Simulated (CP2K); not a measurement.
# GFN1-xTB run of AlSbHBrClF (SMILES [F][AlH][Sb]([Cl])[Br])

What is the energy change on altering one bond length of AlSbHBrClF at GFN1-xTB? 

Program for the calculation: CP2K 2026.2.

6 further runs of the same task are left out: 3 that didn't finish, 3 set aside as unsound or not needed.

### 1 The structure to begin with

The species is AlSbHBrClF (6 atoms), meant as a singlet with charge 0. As SMILES, `[F][AlH][Sb]([Cl])[Br]`. The shape comes from a force field and isn't a relaxed structure. This is one conformer, not always the lowest.

Bond lengths: F1–Al2 1.755 Å, Al2–Sb3 2.642 Å, Sb3–Cl4 2.342 Å, Sb3–Br5 2.537 Å, Al2–H6 1.603 Å. Angles: F1–Al2–Sb3 119.4°, Al2–Sb3–Cl4 92.8°, Al2–Sb3–Br5 92.6°, Cl4–Sb3–Br5 94.2°, F1–Al2–H6 120.0°, Sb3–Al2–H6 120.6°.

### 2 Energy and forces at GFN1-xTB

Contents of run.inp:

```
&GLOBAL
  PROJECT run
  RUN_TYPE ENERGY_FORCE
  PRINT_LEVEL MEDIUM
&END
&FORCE_EVAL
  METHOD Quickstep
  &DFT
    &QS
      METHOD XTB
      EPS_DEFAULT 1.0E-10
      &XTB
        GFN_TYPE TBLITE
        &TBLITE
          METHOD GFN1
        &END
        CHECK_ATOMIC_CHARGES F
      &END
    &END
    &POISSON
      PERIODIC NONE
      POISSON_SOLVER ANALYTIC
    &END
    &SCF
      SCF_GUESS ATOMIC
      EPS_SCF 1.0E-07
      MAX_SCF 150
      ADDED_MOS 4
      &DIAGONALIZATION
        ALGORITHM STANDARD
      &END
      &MIXING
        METHOD DIRECT_P_MIXING
        ALPHA 0.4
      &END
      &SMEAR ON
        METHOD FERMI_DIRAC
        ELECTRONIC_TEMPERATURE [K] 300
      &END
    &END
    &PRINT
      &MOMENTS
        PERIODIC F
        REFERENCE COM
        MAX_MOMENT 1
      &END
      &MO ON
        ENERGIES T
        OCCUPATION_NUMBERS T
        NDIGITS 6
        &EACH
          QS_SCF 0
        &END
        ADD_LAST NUMERIC
      &END
      &HIRSHFELD OFF
      &END
    &END
  &END
  &SUBSYS
    &CELL
      ABC 15 15.4 16.8
      PERIODIC NONE
    &END
    &COORD
      F      6.023600     8.032700     9.608750
      Al     7.758300     8.279800     9.507850
      Sb     8.976400     7.990100     7.181850
      Cl     7.870500     5.977200     6.724550
      Br     7.263200     9.422800     5.977250
      H      8.591300     8.661800    10.822750
    &END
  &END
  &PRINT
    &FORCES ON
    &END
  &END
&END
```

Command:

```console
$ OMP_NUM_THREADS=1 cp2k.psmp -i run.inp -o run.out
```

What it wrote:

```text
CP2K| version string:                                       CP2K version 2026.2
[...]
 GLOBAL| Method name                                                        CP2K
[...]
 GLOBAL| Run type                                                   ENERGY_FORCE
[...]
                             - Atoms:                                          6
[...]
                             - Spherical basis functions:                     42
[...]
 Number of electrons:                                                         30
[...]
  *** SCF run converged in    27 steps ***
[...]
  Fermi energy:                                                -0.31785569903714
[...]
 TB_DIPOLE| Moment [Debye]          4.21157212       0.82947464      -1.27429382
 TB_DIPOLE| Derivative [a.u.]       0.00000000       0.00000000       0.00000000
[...]
 ENERGY| Total FORCE_EVAL ( QS ) energy [hartree]            -17.791941904508640
 FORCES| Atomic forces [hartree/bohr]
 FORCES|   Atom     x               y               z               |f|
 FORCES|      1  2.56517101E-02  4.18466432E-03  5.93023395E-04   2.59975638E-02
 FORCES|      2 -7.84742452E-03 -3.53316819E-03 -9.28515969E-03   1.26601556E-02
 FORCES|      3 -1.60463227E-02  3.70250557E-03 -2.26557537E-04   1.64694975E-02
 FORCES|      4  1.55530103E-03 -3.62365972E-03 -6.05855818E-04   3.98960303E-03
 FORCES|      5  5.58187112E-03 -1.11064513E-03  1.79332708E-03   5.96714670E-03
 FORCES|      6 -8.89513498E-03  3.80303145E-04  7.73122258E-03   1.17915164E-02
 FORCES| Sum     6.59194921E-17 -2.95987193E-17 -1.73472348E-18
 FORCES| Total atomic force                                       7.22805153E-17
[...]
```

Wall time 1.3 s (1 thread of Intel Xeon Platinum 8259CL at 2.50GHz (Skylake/Cascade Lake), shared host); peak memory 0.19 GiB.

### 3 The distorted shape

Contents of gas.inp:

```
&GLOBAL
   PROJECT gas
   RUN_TYPE ENERGY_FORCE
   PRINT_LEVEL MEDIUM
&END

&FORCE_EVAL
   METHOD QS
   &DFT
      CHARGE 0
      MULTIPLICITY 1
      &QS
         METHOD XTB
         EPS_DEFAULT 1.0E-10
         &XTB
            GFN_TYPE TBLITE
            &TBLITE
               METHOD GFN1
            &END
            CHECK_ATOMIC_CHARGES F
         &END
      &END
      &POISSON
         PERIODIC NONE
         POISSON_SOLVER ANALYTIC
      &END
      &SCF
         SCF_GUESS ATOMIC
         EPS_SCF 1.0E-07
         MAX_SCF 150
         ADDED_MOS 4
         &DIAGONALIZATION
            ALGORITHM STANDARD
         &END
         &MIXING
            METHOD DIRECT_P_MIXING
            ALPHA 0.4
         &END
         &SMEAR ON
            METHOD FERMI_DIRAC
            ELECTRONIC_TEMPERATURE [K] 300
         &END
      &END
      &PRINT
         &MOMENTS
            PERIODIC F
            REFERENCE COM
            MAX_MOMENT 1
         &END
         &MO ON
            ENERGIES T
            OCCUPATION_NUMBERS T
            NDIGITS 6
            &EACH
               QS_SCF 0
            &END
            ADD_LAST NUMERIC
         &END
         &HIRSHFELD OFF
         &END
      &END
   &END
   &SUBSYS
      &CELL
         ABC [angstrom] 15.4 15.4 18.2
         PERIODIC NONE
      &END
      &COORD
         F      5.999645     8.032700     9.651292
         Al     7.734345     8.279800     9.550392
         Sb     8.952444     7.990100     7.224391
         Cl     7.846544     5.977200     6.767091
         Br     7.239244     9.422800     6.019791
         H      9.400356     9.043805    12.180208
      &END
   &END
   &PRINT
      &FORCES ON
      &END
   &END
&END
```

Command:

```console
$ OMP_NUM_THREADS=1 cp2k.psmp -i gas.inp -o gas.out
```

What it wrote:

```text
CP2K| version string:                                       CP2K version 2026.2
[...]
 GLOBAL| Method name                                                        CP2K
[...]
 GLOBAL| Run type                                                   ENERGY_FORCE
[...]
 GENERATE| WARNING:: No connections detected for Hydrogen - Atom Nr:         6 !
 GENERATE|  Preliminary Number of Bonds generated:                             0
 GENERATE|  Achieved consistency in connectivity generation.
[...]
                             - Atoms:                                          6
[...]
                             - Spherical basis functions:                     42
[...]
 Number of electrons:                                                         30
[...]
  *** SCF run converged in    29 steps ***
[...]
  Fermi energy:                                                -0.36030297930668
[...]
 TB_DIPOLE| Moment [Debye]          3.40378482      -0.11833553      -4.32411396
 TB_DIPOLE| Derivative [a.u.]       0.00000000       0.00000000       0.00000000
[...]
 ENERGY| Total FORCE_EVAL ( QS ) energy [hartree]            -17.711758791483852
 FORCES| Atomic forces [hartree/bohr]
 FORCES|   Atom     x               y               z               |f|
 FORCES|      1  2.27931266E-02  2.78276555E-03 -3.87770781E-03   2.32874864E-02
 FORCES|      2 -7.83706444E-03  3.88781437E-03  2.67757405E-02   2.81686875E-02
 FORCES|      3 -1.16997104E-02 -1.70518651E-04 -1.38839075E-02   1.81569598E-02
 FORCES|      4  3.54951552E-03  3.27093326E-03  3.68226922E-03   6.07101074E-03
 FORCES|      5  7.69002090E-03 -3.81536631E-03  6.80826336E-03   1.09565456E-02
 FORCES|      6 -1.44958882E-02 -5.95562821E-03 -1.95046577E-02   2.50206305E-02
 FORCES| Sum    -1.23165367E-16  1.56125113E-17  6.93889390E-18
 FORCES| Total atomic force                                       1.24344708E-16
[...]
```

Run time: 1.3 s. Hardware: 1 thread of Intel Xeon Platinum 8259CL at 2.50GHz (Skylake/Cascade Lake), shared host; peak memory 0.19 GiB.

### 4 What came out

At GFN1-xTB:

| quantity | value |
| --- | --- |
| first shape: total energy | -17.79194 Eh |
| first shape: dipole moment (from atomic charges alone) | 4.48 D |
| first shape: HOMO energy | -10.94 eV |
| first shape: LUMO energy | -7.75 eV |
| first shape: HOMO–LUMO gap | 3.19 eV |
| first shape: largest force on an atom | 1.337 eV/Å |
| distorted shape: total energy | -17.71176 Eh |
| distorted shape: dipole moment (from atomic charges alone) | 5.50 D |
| distorted shape: HOMO energy | -10.26 eV |
| distorted shape: LUMO energy | -9.35 eV |
| distorted shape: HOMO–LUMO gap | 0.92 eV |
| distorted shape: largest force on an atom | 1.448 eV/Å |
| energy change with the Al2–H6 bond stretched from 1.603 to 3.205 Å | 2.182 eV |

**Reading.** With the Al2–H6 bond stretched from 1.603 to 3.205 Å the energy rises by 2.18 eV (50 kcal/mol). The first shape isn't relaxed at this level, so the change isn't measured from a minimum. The largest force (first shape) is 1.34 eV/Å: the shape isn't a stationary point for this species at this level. The dipole (first shape) comes from point charges on the atoms alone, without atomic dipoles, so it is partial. The dipole (distorted shape) comes from point charges on the atoms alone, without atomic dipoles, so it is partial.
